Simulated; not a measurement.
# CuPdF4: a trial structure relaxed, part 2 of 3

Aim: relax CuPdF4 from this start, HoCdCu4 type (F-43m, No. 216), and see where it ends.

DFT PBE, scalar-relativistic, plane waves, PAW.

## (3) A loose first relaxation

Contents of input.yaml:

```yaml
crystal:
  lattice:
    - [0.0, 3.1890141573, 3.1890141573]
    - [3.1890141573, 0.0, 3.1890141573]
    - [3.1890141573, 3.1890141573, 0.0]
  atoms:
    - { symbol: Cu, position: [0.25, 0.25, 0.25], spin: 0.25 }
    - { symbol: Pd, position: [0.0, 0.0, 0.0], spin: 0.92 }
    - { symbol: F, position: [0.62577, 0.12269, 0.62577], spin: -0.33 }
    - { symbol: F, position: [0.62577, 0.62577, 0.12269], spin: -0.33 }
    - { symbol: F, position: [0.62577, 0.62577, 0.62577], spin: -0.33 }
    - { symbol: F, position: [0.12269, 0.62577, 0.62577], spin: -0.33 }
basis:
  ecutwfc: 420
kpoints:
  mp_grid: { grid: [6, 6, 6] }
hamiltonian:
  xc: pbe
scf:
  occupations: { method: gaussian, width: 0.1 }
  lower_state_search: "off"
output:
  forces: true
  stress: true
  eigenvalues: true
  populations: true
magnetization:
  spin_polarized: true
relax:
  adjacent_minimum: "off"
  f_tol: 0.04
  max_steps: 70
  cell: { stress_tol: 0.4 }
```

Launch:

```
dft run input.yaml --threads 1 --pin off --max-ram 2560MiB --backend cpu --events-out ev --progress --plain --runs-dir out
```

Log:

```text
Warning: RAYON_NUM_THREADS=1 ignored (pool sized by the plan → 1); use --threads N
Engine: dft, aarch64-unknown-linux-gnu
Pseudopotentials: kind: paw
Pseudopotential: Cu, paw, valence charge 19, recommended cutoff 420 eV (normal), Cu.paw
Pseudopotential: Pd, paw, valence charge 18, recommended cutoff 420 eV (normal), Pd.paw
Pseudopotential: F, paw, valence charge 7, recommended cutoff 420 eV (normal), F.paw
Functional definition: PBE
  parameter kappa = 0.804
  parameter beta = 0.06672455060314922
  exchange = pbe_x(kappa = kappa, mu = beta*pi^2/3)
  correlation = pbe_c(beta = beta)
Crystal: 6 atoms, lattice volume = 64.863 Å³
Basis set: ecut = 420 eV, 1243 PW (Γ), exchange–correlation on 64×64×64 points (8 copies of the dense FFT grid, shifted against one another)
Bands: 41, of which v1, the nominal top of the filled ones, is band 33 counted from 1 (32 counted from 0)
Symmetry: 24 space group operations
Space group: F-43m (ITA 216), of the structure as read, at distance tolerance 4.0e-5 Å
Magnetic group: BNS 216.74 (UNI 1576), of the structure as read, at distance tolerance 4.0e-5 Å
k-points: 16 of 216 (time reversal used)
Non-local potential: Cu, projectors of the file, l = 0: 3, l = 1: 2, l = 2: 3, l = 3: 1
Non-local potential: Pd, projectors of the file, l = 0: 2, l = 1: 2, l = 2: 2, l = 3: 1
Non-local potential: F, projectors of the file, l = 0: 2, l = 1: 2, l = 2: 1
PAW form: soft (Blöchl's): semilocal exchange-correlation on the pseudo side does not see the compensation charge
PAW one-centre angular grid: Cu, 590 points (default); XC on 64 Gauss nodes
PAW one-centre angular grid: Pd, 590 points (default); XC on 64 Gauss nodes
PAW one-centre angular grid: F, 110 points (default); XC on 64 Gauss nodes
Initial density: superposition of atomic densities (chi_scale 0.1, normalization cell, long waves kept (reshape's long-wave potential 0.09 eV rms))
Starting moments: Σ|m| = 2.49 μB on 6 of 6 sites
Initial wavefunctions: pseudopotential atomic-orbital guess
Functional: x = pbe(κ = 0.804, μ = 0.2195149727645171), c = pbe(β = 0.06672455060314922)
SCF iter   1: F=—  HF=-16837.030390 eV  |F-HF|=—  |Δ(HF+E_count)|=         —  Δρ=1.89e-1 (↑1.52e-1 ↓1.89e-1)  dr2=7.87e1  dr2_m=7.99e-1  M=-0.920 μB ∫|m|=1.070 μB  β_m=0.30  ethr=3.10e-3  ⟨swp⟩=6.2  Hψ=5101  notcnv=0  defer=23
preconditioner: auto → Kerker (q_TF=auto, 2.729 Å⁻¹)  [metal: Δε(μ)=0.075 eV  Ē_g=13.506 eV  σ=0.100 eV  W_gap=0.40  n_scr=14 (ndim 8)  ℏωp=32.3 eV  f_vac=0.000  D(μ)=3.35/eV (n_scr^D=26)]
spin=Collinear: Kerker preconditioning applied to the charge; magnetization (m = ρ↑ − ρ↓) channel mixes plain (no charge-response kernel on spin).
SCF iter   2: F=—  HF=-16822.906321 eV  |F-HF|=—  |Δ(HF+E_count)|=    1.41e1  Δρ=8.03e-2 (↑6.57e-2 ↓8.03e-2)  dr2=1.89e1  dr2_m=4.20e-1  M=-1.000 μB ∫|m|=1.291 μB  β_m=0.30  ethr=3.10e-3  ⟨swp⟩=3.2  Hψ=2946  notcnv=0  defer=82
SCF iter   3: F=—  HF=-16823.432568 eV  |F-HF|=—  |Δ(HF+E_count)|=   5.26e-1  Δρ=1.28e-1 (↑1.28e-1 ↓1.22e-1)  dr2=4.08e1  dr2_m=9.29e-1  M=1.443 μB ∫|m|=1.551 μB  β_m=0.30  ethr=3.10e-3  ⟨swp⟩=3.0  Hψ=2613  notcnv=0  defer=94
SCF iter   4: F=—  HF=-16820.810998 eV  |F-HF|=—  |Δ(HF+E_count)|=    2.62e0  Δρ=8.66e-2 (↑7.52e-2 ↓8.66e-2)  dr2=1.57e1  dr2_m=5.14e-1  M=1.427 μB ∫|m|=1.736 μB  β_m=0.30  ethr=3.10e-3  ⟨swp⟩=2.9  Hψ=2181  notcnv=0  defer=86
SCF iter   5: F=—  HF=-16821.827974 eV  |F-HF|=—  |Δ(HF+E_count)|=    1.02e0  Δρ=8.81e-2 (↑7.65e-2 ↓8.81e-2)  dr2=1.86e1  dr2_m=6.74e-1  M=-0.930 μB ∫|m|=1.081 μB  β_m=0.30  ethr=3.10e-3  ⟨swp⟩=3.0  Hψ=2824  notcnv=0  defer=88
SCF iter   6: F=—  HF=-16821.276701 eV  |F-HF|=—  |Δ(HF+E_count)|=   5.51e-1  Δρ=1.10e-1 (↑6.36e-2 ↓1.10e-1)  dr2=1.71e1  dr2_m=7.64e-1  M=-0.764 μB ∫|m|=1.784 μB  β_m=0.30  ethr=3.10e-3  ⟨swp⟩=2.0  Hψ=1712  notcnv=0  defer=92
SCF iter   7: F=—  HF=-16823.308808 eV  |F-HF|=—  |Δ(HF+E_count)|=    2.03e0  Δρ=9.21e-2 (↑8.14e-2 ↓9.21e-2)  dr2=2.23e1  dr2_m=2.38e-1  M=-1.000 μB ∫|m|=1.205 μB  β_m=0.30  ethr=3.10e-3  ⟨swp⟩=3.0  Hψ=2786  notcnv=0  defer=89
SCF iter   8: F=—  HF=-16820.274955 eV  |F-HF|=—  |Δ(HF+E_count)|=    3.03e0  Δρ=5.13e-2 (↑5.13e-2 ↓3.36e-2)  dr2=5.35e0  dr2_m=1.75e-1  M=-1.006 μB ∫|m|=1.723 μB  β_m=0.30  ethr=3.10e-3  ⟨swp⟩=3.0  Hψ=2185  notcnv=0  defer=94
SCF iter   9: F=—  HF=-16820.223743 eV  |F-HF|=—  |Δ(HF+E_count)|=   5.12e-2  Δρ=9.52e-2 (↑4.40e-2 ↓9.52e-2)  dr2=1.05e1  dr2_m=4.79e-1  M=-0.109 μB ∫|m|=1.761 μB  β_m=0.30  ethr=3.10e-3  ⟨swp⟩=2.0  Hψ=1702  notcnv=0  defer=96
SCF iter  10: F=—  HF=-16820.323618 eV  |F-HF|=—  |Δ(HF+E_count)|=   9.99e-2  Δρ=4.64e-2 (↑3.65e-2 ↓4.64e-2)  dr2=3.11e0  dr2_m=3.07e-1  M=-1.029 μB ∫|m|=1.965 μB  β_m=0.30  ethr=3.10e-3  ⟨swp⟩=2.0  Hψ=1797  notcnv=0  defer=95
SCF iter  11: F=—  HF=-16820.187328 eV  |F-HF|=—  |Δ(HF+E_count)|=   1.36e-1  Δρ=4.29e-2 (↑2.73e-2 ↓4.29e-2)  dr2=2.29e0  dr2_m=1.64e-1  M=-0.823 μB ∫|m|=2.030 μB  β_m=0.30  ethr=3.10e-3  ⟨swp⟩=1.1  Hψ=1559  notcnv=0  defer=89
SCF iter  12: F=—  HF=-16820.323621 eV  |F-HF|=—  |Δ(HF+E_count)|=   1.36e-1  Δρ=4.04e-2 (↑4.04e-2 ↓4.03e-2)  dr2=3.08e0  dr2_m=1.81e-1  M=-0.976 μB ∫|m|=2.250 μB  β_m=0.30  ethr=3.10e-3  ⟨swp⟩=1.0  Hψ=1244  notcnv=0  defer=89
SCF iter  13: F=—  HF=-16820.044307 eV  |F-HF|=—  |Δ(HF+E_count)|=   2.79e-1  Δρ=2.90e-2 (↑2.15e-2 ↓2.90e-2)  dr2=1.17e0  dr2_m=7.90e-2  M=-0.657 μB ∫|m|=2.245 μB  β_m=0.30  ethr=3.10e-3  ⟨swp⟩=2.0  Hψ=1486  notcnv=0  defer=89
SCF iter  14: F=—  HF=-16820.050696 eV  |F-HF|=—  |Δ(HF+E_count)|=   6.39e-3  Δρ=2.63e-2 (↑2.25e-2 ↓2.63e-2)  dr2=1.14e0  dr2_m=6.10e-2  M=-0.673 μB ∫|m|=2.320 μB  β_m=0.30  ethr=1.81e-3  ⟨swp⟩=1.0  Hψ=1427  notcnv=0  defer=89
SCF iter  15: F=—  HF=-16819.990878 eV  |F-HF|=—  |Δ(HF+E_count)|=   5.98e-2  Δρ=3.18e-2 (↑2.11e-2 ↓3.18e-2)  dr2=8.15e-1  dr2_m=2.09e-1  M=0.031 μB ∫|m|=2.184 μB  β_m=0.30  ethr=1.75e-3  ⟨swp⟩=2.0  Hψ=1372  notcnv=0  defer=89
SCF iter  16: F=—  HF=-16820.007320 eV  |F-HF|=—  |Δ(HF+E_count)|=   1.64e-2  Δρ=2.06e-2 (↑1.29e-2 ↓2.06e-2)  dr2=5.46e-1  dr2_m=3.83e-2  M=-0.405 μB ∫|m|=2.302 μB  β_m=0.30  ethr=1.25e-3  ⟨swp⟩=2.0  Hψ=1679  notcnv=0  defer=89
Mixer restart at iter 16: flushing history
spin-set hold released at iteration 16 (site moments' squared step at or under half its running peak, from the soft ceiling on): the magnetisation degrees of freedom join the quasi-Newton model from the next iteration; the mixer history was flushed
SCF iter  17: F=—  HF=-16820.053997 eV  |F-HF|=—  |Δ(HF+E_count)|=   4.67e-2  Δρ=5.53e-2 (↑2.39e-2 ↓5.53e-2)  dr2=2.37e0  dr2_m=3.82e-1  M=0.235 μB ∫|m|=2.262 μB  β_m=0.15  ethr=8.40e-4  ⟨swp⟩=2.0  Hψ=1650  notcnv=0  defer=89  recentre
SCF iter  18: F=—  HF=-16819.987726 eV  |F-HF|=—  |Δ(HF+E_count)|=   6.63e-2  Δρ=1.16e-2 (↑9.33e-3 ↓1.16e-2)  dr2=2.15e-1  dr2_m=1.69e-2  M=-0.355 μB ∫|m|=2.307 μB  β_m=0.06  ethr=8.40e-4  ⟨swp⟩=2.0  Hψ=1721  notcnv=0  defer=88
SCF iter  19: F=—  HF=-16819.980600 eV  |F-HF|=—  |Δ(HF+E_count)|=   7.13e-3  Δρ=6.25e-3 (↑5.86e-3 ↓6.25e-3)  dr2=3.92e-2  dr2_m=1.61e-2  M=-0.211 μB ∫|m|=2.303 μB  β_m=0.03  ethr=3.30e-4  ⟨swp⟩=1.0  Hψ=1224  notcnv=0  defer=88
SCF iter  20: F=—  HF=-16819.983756 eV  |F-HF|=—  |Δ(HF+E_count)|=   3.16e-3  Δρ=1.26e-2 (↑4.92e-3 ↓1.26e-2)  dr2=6.15e-2  dr2_m=3.16e-2  M=-0.127 μB ∫|m|=2.320 μB  β_m=0.05  ethr=6.03e-5  ⟨swp⟩=1.3  Hψ=1244  notcnv=0  defer=88
SCF iter  21: F=—  HF=-16819.987213 eV  |F-HF|=—  |Δ(HF+E_count)|=   3.46e-3  Δρ=1.66e-2 (↑5.20e-3 ↓1.66e-2)  dr2=1.62e-1  dr2_m=4.06e-2  M=-0.056 μB ∫|m|=2.342 μB  β_m=0.10  ethr=6.03e-5  ⟨swp⟩=1.0  Hψ=1267  notcnv=0  defer=88
SCF iter  22: F=—  HF=-16819.985435 eV  |F-HF|=—  |Δ(HF+E_count)|=   1.78e-3  Δρ=1.23e-2 (↑4.65e-3 ↓1.23e-2)  dr2=1.10e-1  dr2_m=2.22e-2  M=-0.007 μB ∫|m|=2.358 μB  β_m=0.29  ethr=6.03e-5  ⟨swp⟩=1.1  Hψ=1292  notcnv=0  defer=88
SCF iter  23: F=—  HF=-16819.987166 eV  |F-HF|=—  |Δ(HF+E_count)|=   1.73e-3  Δρ=1.40e-2 (↑4.93e-3 ↓1.40e-2)  dr2=1.43e-1  dr2_m=2.69e-2  M=0.013 μB ∫|m|=2.356 μB  β_m=0.40  ethr=6.03e-5  ⟨swp⟩=1.0  Hψ=1309  notcnv=0  defer=88
SCF iter  24: F=—  HF=-16819.984379 eV  |F-HF|=—  |Δ(HF+E_count)|=   2.79e-3  Δρ=6.35e-3 (↑2.06e-3 ↓6.35e-3)  dr2=3.51e-2  dr2_m=4.53e-3  M=-0.021 μB ∫|m|=2.351 μB  β_m=0.58  ethr=6.03e-5  ⟨swp⟩=1.0  Hψ=1234  notcnv=0  defer=88
SCF iter  25: F=—  HF=-16819.983072 eV  |F-HF|=—  |Δ(HF+E_count)|=   1.31e-3  Δρ=9.72e-4 (↑3.60e-4 ↓9.72e-4)  dr2=8.46e-4  dr2_m=1.41e-4  M=-0.070 μB ∫|m|=2.344 μB  β_m=0.57  ethr=5.40e-5  ⟨swp⟩=1.0  Hψ=1321  notcnv=0  defer=88
SCF iter  26: F=—  HF=-16819.983063 eV  |F-HF|=—  |Δ(HF+E_count)|=   9.42e-6  Δρ=7.59e-5 (↑6.17e-5 ↓7.59e-5)  dr2=4.39e-6  dr2_m=1.01e-6  M=-0.079 μB ∫|m|=2.343 μB  β_m=0.70  ethr=1.30e-6  ⟨swp⟩=1.0  Hψ=1244  notcnv=0  defer=88
SCF iter  27: F=—  HF=-16819.983059 eV  |F-HF|=—  |Δ(HF+E_count)|=   4.44e-6  Δρ=5.81e-5 (↑4.61e-5 ↓5.81e-5)  dr2=3.16e-6  dr2_m=7.79e-7  M=-0.079 μB ∫|m|=2.343 μB  β_m=0.85  ethr=6.75e-9  ⟨swp⟩=2.0  Hψ=2252  notcnv=0  defer=88
SCF iter  28: F=—  HF=-16819.983059 eV  |F-HF|=—  |Δ(HF+E_count)|=   7.12e-7  Δρ=9.15e-5 (↑9.15e-5 ↓8.95e-5)  dr2=1.29e-5  dr2_m=1.98e-6  M=-0.081 μB ∫|m|=2.343 μB  β_m=0.58  ethr=4.86e-9  ⟨swp⟩=2.2  Hψ=1917  notcnv=0  defer=88  recentre
SCF iter  29: F=—  HF=-16819.983059 eV  |F-HF|=—  |Δ(HF+E_count)|=   3.91e-7  Δρ=5.09e-5 (↑5.09e-5 ↓4.57e-5)  dr2=3.83e-6  dr2_m=7.11e-7  M=-0.078 μB ∫|m|=2.343 μB  β_m=0.49  ethr=4.86e-9  ⟨swp⟩=1.3  Hψ=1367  notcnv=0  defer=88
SCF iter  30: F=—  HF=-16819.983059 eV  |F-HF|=—  |Δ(HF+E_count)|=   4.56e-8  Δρ=2.93e-5 (↑3.41e-6 ↓2.93e-5)  dr2=5.44e-7  dr2_m=1.19e-7  M=-0.079 μB ∫|m|=2.343 μB  β_m=0.57  ethr=4.86e-9  ⟨swp⟩=1.0  Hψ=1233  notcnv=0  defer=88
iter 31 did not close the SCF: its close was put off for a magnetic moment that had not settled (scf_convergence_deferred on its scf_iter line)
SCF iter  31: F=-16819.983059 eV  HF=-16819.983059 eV  |F-HF|=8.47e-8  |Δ(HF+E_count)|=   5.68e-9  Δρ=1.16e-5 (↑3.60e-6 ↓1.16e-5)  dr2=9.78e-8  dr2_m=1.72e-8  M=-0.079 μB ∫|m|=2.343 μB  β_m=0.73  ethr=1.54e-10  ⟨swp⟩=9.4  Hψ=5400  notcnv=0
iter 32 did not close the SCF: its close was put off until two iterations running show no level that it waits for move by more than its bar (scf_convergence_deferred on its scf_iter line)
SCF iter  32: F=-16819.983059 eV  HF=-16819.983059 eV  |F-HF|=7.12e-9  |Δ(HF+E_count)|=   1.92e-9  Δρ=3.19e-6 (↑1.50e-6 ↓3.19e-6)  dr2=9.01e-9  dr2_m=1.53e-9  M=-0.079 μB ∫|m|=2.343 μB  β_m=0.86  ethr=1.51e-10  ⟨swp⟩=2.0  Hψ=3316  notcnv=0
SCF iter  33: F=-16819.983059 eV  HF=-16819.983059 eV  |F-HF|=1.10e-8  |Δ(HF+E_count)|=  3.64e-10  Δρ=3.86e-6 (↑8.27e-7 ↓3.86e-6)  dr2=1.12e-8  dr2_m=1.58e-9  M=-0.079 μB ∫|m|=2.343 μB  ethr=1.39e-11  ⟨swp⟩=1.0  Hψ=2663  notcnv=0
SCF 1 converged in 33 iterations: F = -16819.983059 eV  dr2 = 1.12e-8
relax step   1: F+E_penalty+E_count = -16819.98305889 eV  Δ(F+E_penalty+E_count) = +0.000e0 eV  max|allowed force component| = 1.495e-1 eV/Å  Δτ_max = 0.0000 Å  P = +5.925 GPa  Ω = 64.863 Å³  (33 SCF iters, dr2 threshold 1.00e-7 eV, accepted)
[... 26 lines left out ...]
relax step   2: F+E_penalty+E_count = -16820.03758257 eV  Δ(F+E_penalty+E_count) = -5.452e-2 eV  max|allowed force component| = 1.232e-2 eV/Å  Δτ_max = 0.0102 Å  P = +0.737 GPa  Ω = 68.126 Å³  energy of the carried Pulay correction = -1.684e-2 eV  (16 SCF iters, dr2 threshold 6.00e-7 eV, accepted)
[... 19 lines left out ...]
relax step   3: F+E_penalty+E_count = -16820.03637213 eV  Δ(F+E_penalty+E_count) = +1.210e-3 eV  max|allowed force component| = 1.565e-3 eV/Å  Δτ_max = 0.0009 Å  P = +0.054 GPa  Ω = 68.617 Å³  energy of the carried Pulay correction = -1.930e-2 eV  (12 SCF iters, dr2 threshold 6.00e-7 eV, accepted)
[... 16 lines left out ...]
relax step   4: F+E_penalty+E_count = -16820.06411686 eV  Δ(F+E_penalty+E_count) = -2.774e-2 eV  max|allowed force component| = 1.565e-3 eV/Å  Δτ_max = 0.0000 Å  P = +0.805 GPa  Ω = 68.617 Å³  stress off target by 8.05e-1 GPa  SCF on the basis re-selected at this cell (its energy is not comparable with the rows above)  (11 SCF iters)
[... 16 lines left out ...]
relax step   5: F+E_penalty+E_count = -16820.06275802 eV  Δ(F+E_penalty+E_count) = +1.359e-3 eV  max|allowed force component| = 9.736e-4 eV/Å  Δτ_max = 0.0002 Å  P = +0.129 GPa  Ω = 69.200 Å³  energy of the carried Pulay correction = -3.049e-3 eV  (10 SCF iters, dr2 threshold 6.00e-7 eV, accepted)
[... 14 lines left out ...]
relax step   6: F+E_penalty+E_count = -16820.06614993 eV  Δ(F+E_penalty+E_count) = -3.392e-3 eV  max|allowed force component| = 9.843e-4 eV/Å  Δτ_max = 0.0000 Å  P = +0.160 GPa  Ω = 69.200 Å³  stress off target by 1.60e-1 GPa  SCF on the basis re-selected at this cell (its energy is not comparable with the rows above)  (10 SCF iters)
basis re-selected at this cell: Δ(F+E_penalty+E_count) = -3.392e-3 eV, ΔP = +0.031 GPa vs the last step (what re-selecting the basis moved, of the pressure what is left beyond the Pulay correction that the steps carried, after the strain that the cell walked since its last selection, with what the two solves' SCF thresholds leave and, on support functions, any second-order correction that the steps lacked; it is no measure of the basis error at this ecutwfc). This SCF's stress stands 1.60e-1 GPa from its target on what of the cell is left free (relax.cell.stress_tol is 4.00e-1 GPa) and its largest allowed force component is 9.84e-4 eV/Å (relax.f_tol is 4.00e-2 eV/Å): within both
SCF converged after 10 iterations
Magnetization: -0.1888 μB (32.4056 up, 32.5944 down)
Absolute magnetization: 2.4952 μB (∫|ρ↑−ρ↓|, with the PAW one-centre terms)
Spin contamination: 0.9051 ħ² per cell (⟨S²⟩ above its minimum at these occupations)
Per-site moments (μB) at R_I (Å): [(0.23057372189558004, 1.1143051350258184), (0.8475155570685224, 1.1147241499645892), (-0.33255651770413647, 0.9484953879103274), (-0.3325565177041365, 0.9484953879103274), (-0.3325565177041364, 0.9484953879103274), (-0.3325565177041361, 0.9484953879103274)]
Free energy (F): -16820.066150 eV
Harris-Foulkes:  -16820.066150 eV  (|F-HF|=1.75e-10)
Internal energy: -16819.987291 eV  (E = F + TS)
E sigma→0 (E₀):  -16820.026721 eV
Entropy (-TS):   -0.078859 eV (-13.143 meV/atom)
Fermi energy:    7.366697 eV
--- Per-component energies (eV) ---
  E_band       = -861.231497
  E_kinetic    = 1620.966687
  E_local      = -8816.232127  (includes V_loc(G=0)·N_el)
  E_nonlocal   = 923.934756
  E_hartree    = 3599.332466
  E_xc         = -564.981650
  E_vxc        = -719.490775  (∫ρ·V_xc dr)
  E_paw        = -6227.489926  (= ΣΔE_a)
  E_vpaw       = -1069.083629  (= ΣTr[D̂ρ^β])
  E_aug_tail   = 0.008100  (compensation charges beyond the density's cutoff)
  E_ewald      = -7355.525599
  E_smearing   = -0.078859  (= −TS)
  E_closure    = 0.000000  (closes the sum)
  Σ components = -16820.066150   (vs F -16820.066150, Δ=0.00e0)
--- Forces (eV/Å), atoms counted from 1 ---
  atom   1  Cu     0.00000000     0.00000000     0.00000000
  atom   2  Pd     0.00000000    -0.00000000    -0.00000000
  atom   3  F     -0.00098435     0.00098435    -0.00098435
  atom   4  F     -0.00098435    -0.00098435     0.00098435
  atom   5  F      0.00098435     0.00098435     0.00098435
  atom   6  F      0.00098435    -0.00098435    -0.00098435
  max |Σ_I F_I| component: 3.53e-17 eV/Å
--- Stress (GPa, compression-positive) ---
        0.160049       0.000000      -0.000000
        0.000000       0.160049      -0.000000
       -0.000000      -0.000000       0.160049
  P = ⅓ Tr σ = 0.1600 GPa (1.600 kbar)
--- Band table (eV; the first three rows and the last of 32) ---
  k-point 0 ↑: bands = ["-103.5877", "-76.1645", "-60.9968", "-60.9968", "-60.9968", "-41.9190", "-41.9190", "-41.9190", "-14.7008", "-12.9504", "-12.9504", "-12.9504", "2.4460", "2.9894", "2.9894", "2.9894", "3.3057", "3.3057", "5.7296", "5.7296", "5.7296", "6.5411", "6.5411", "6.5411", "6.6874", "6.6874", "6.8617", "6.8920", "6.8920", "6.9690", "6.9690", "6.9690", "7.6947", "7.6947", "7.6947", "15.5155", "15.5155", "15.5155", "17.4389", "20.9518", "20.9518"]
[... 3 lines left out ...]
--- Relaxed structure (4 steps of the walk, 4 accepted, 2 SCFs on fresh bases) ---
  F+E_penalty+E_count = -16820.06614993 eV   max|allowed force component| = 9.843e-4 eV/Å   (the final SCF, on the basis selected at the relaxed cell)
  cell:  # Å, volume = 69.1999 Å³
    - [1.2993198683883758e-33, 3.2585562998048263, 3.2585562998048263]
    - [3.2585562998048263, 2.547686016447794e-34, 3.2585562998048263]
    - [3.2585562998048263, 3.2585562998048263, 1.350273588717331e-33]
  atoms:
    - { symbol: Cu, position: [0.25, 0.25, 0.25] }
    - { symbol: Pd, position: [-1.983218750645756e-19, 6.374631698504317e-20, -2.5498526794016536e-20] }
    - { symbol: F, position: [0.6247415259655027, 0.12577542210349202, 0.6247415259655027] }
    - { symbol: F, position: [0.6247415259655027, 0.6247415259655027, 0.12577542210349202] }
    - { symbol: F, position: [0.6247415259655027, 0.6247415259655027, 0.6247415259655027] }
    - { symbol: F, position: [0.12577542210349202, 0.6247415259655027, 0.6247415259655027] }
--- Löwdin populations: 6 sites ---
  site symbol       q [e]    m [muB]
     0     Cu     18.2114     0.2414
     1     Pd     16.8852     0.8454
     2      F      7.4045    -0.3269
     3      F      7.4045    -0.3269
     4      F      7.4045    -0.3269
     5      F      7.4045    -0.3269
  spilling = 0.004388 (of n_electrons = 65.000000)
```

It took 2.5 min on 1 thread of Arm Neoverse N1, shared host; peak memory 0.36 GiB.

Relaxation path:

| step | energy from step 1 (eV/cell) | largest force component (eV/Å) | pressure (GPa) | volume (Å³) |
| --- | --- | --- | --- | --- |
| 1 | 0.0000 | 0.1495 | 5.93 | 64.86 |
| 2 | -0.0545 | 0.0123 | 0.74 | 68.13 |
| 3 | -0.0533 | 0.0016 | 0.05 | 68.62 |
| 4 | -0.0811 | 0.0016 | 0.81 | 68.62 |
| 5 | -0.0797 | 0.0010 | 0.13 | 69.20 |
| 6 | -0.0831 | 0.0010 | 0.16 | 69.20 |

Step 1 is the start. Steps 4, 6 each repeat the geometry before them on a plane-wave basis chosen anew, so the energy can jump there without any move. The walk judges its steps with a correction for the finite basis (Pulay term) that this column leaves out, so accepted steps can climb here and lower ones be refused.

Lengths and angles in the start's conventional setting:

|  | before | after | change |
| --- | --- | --- | --- |
| a (Å) | 6.378 | 6.517 | +2.2 % |
| b (Å) | 6.378 | 6.517 | +2.2 % |
| c (Å) | 6.378 | 6.517 | +2.2 % |
| volume (Å³/atom) | 10.81 | 11.53 | +6.7 % |
| shortest distance (Å) | 2.241 | 2.299 | +2.6 % |
| space group (0.01 Å) | F-43m | F-43m | same |

The run keeps the 24 symmetry operations of the start, so it could not have lowered the symmetry.

Site by site:

```tsv
atom	moment in the atom's sphere (μB)	Löwdin electrons
Cu1	0.23	18.21
Pd2	0.85	16.89
F3	-0.33	7.40
F4	-0.33	7.40
F5	-0.33	7.40
F6	-0.33	7.40
```

The Löwdin counts miss 0.29 of the 65 electrons, which the atomic orbitals do not span, so they are no charges.

[end of part 2 of 3]
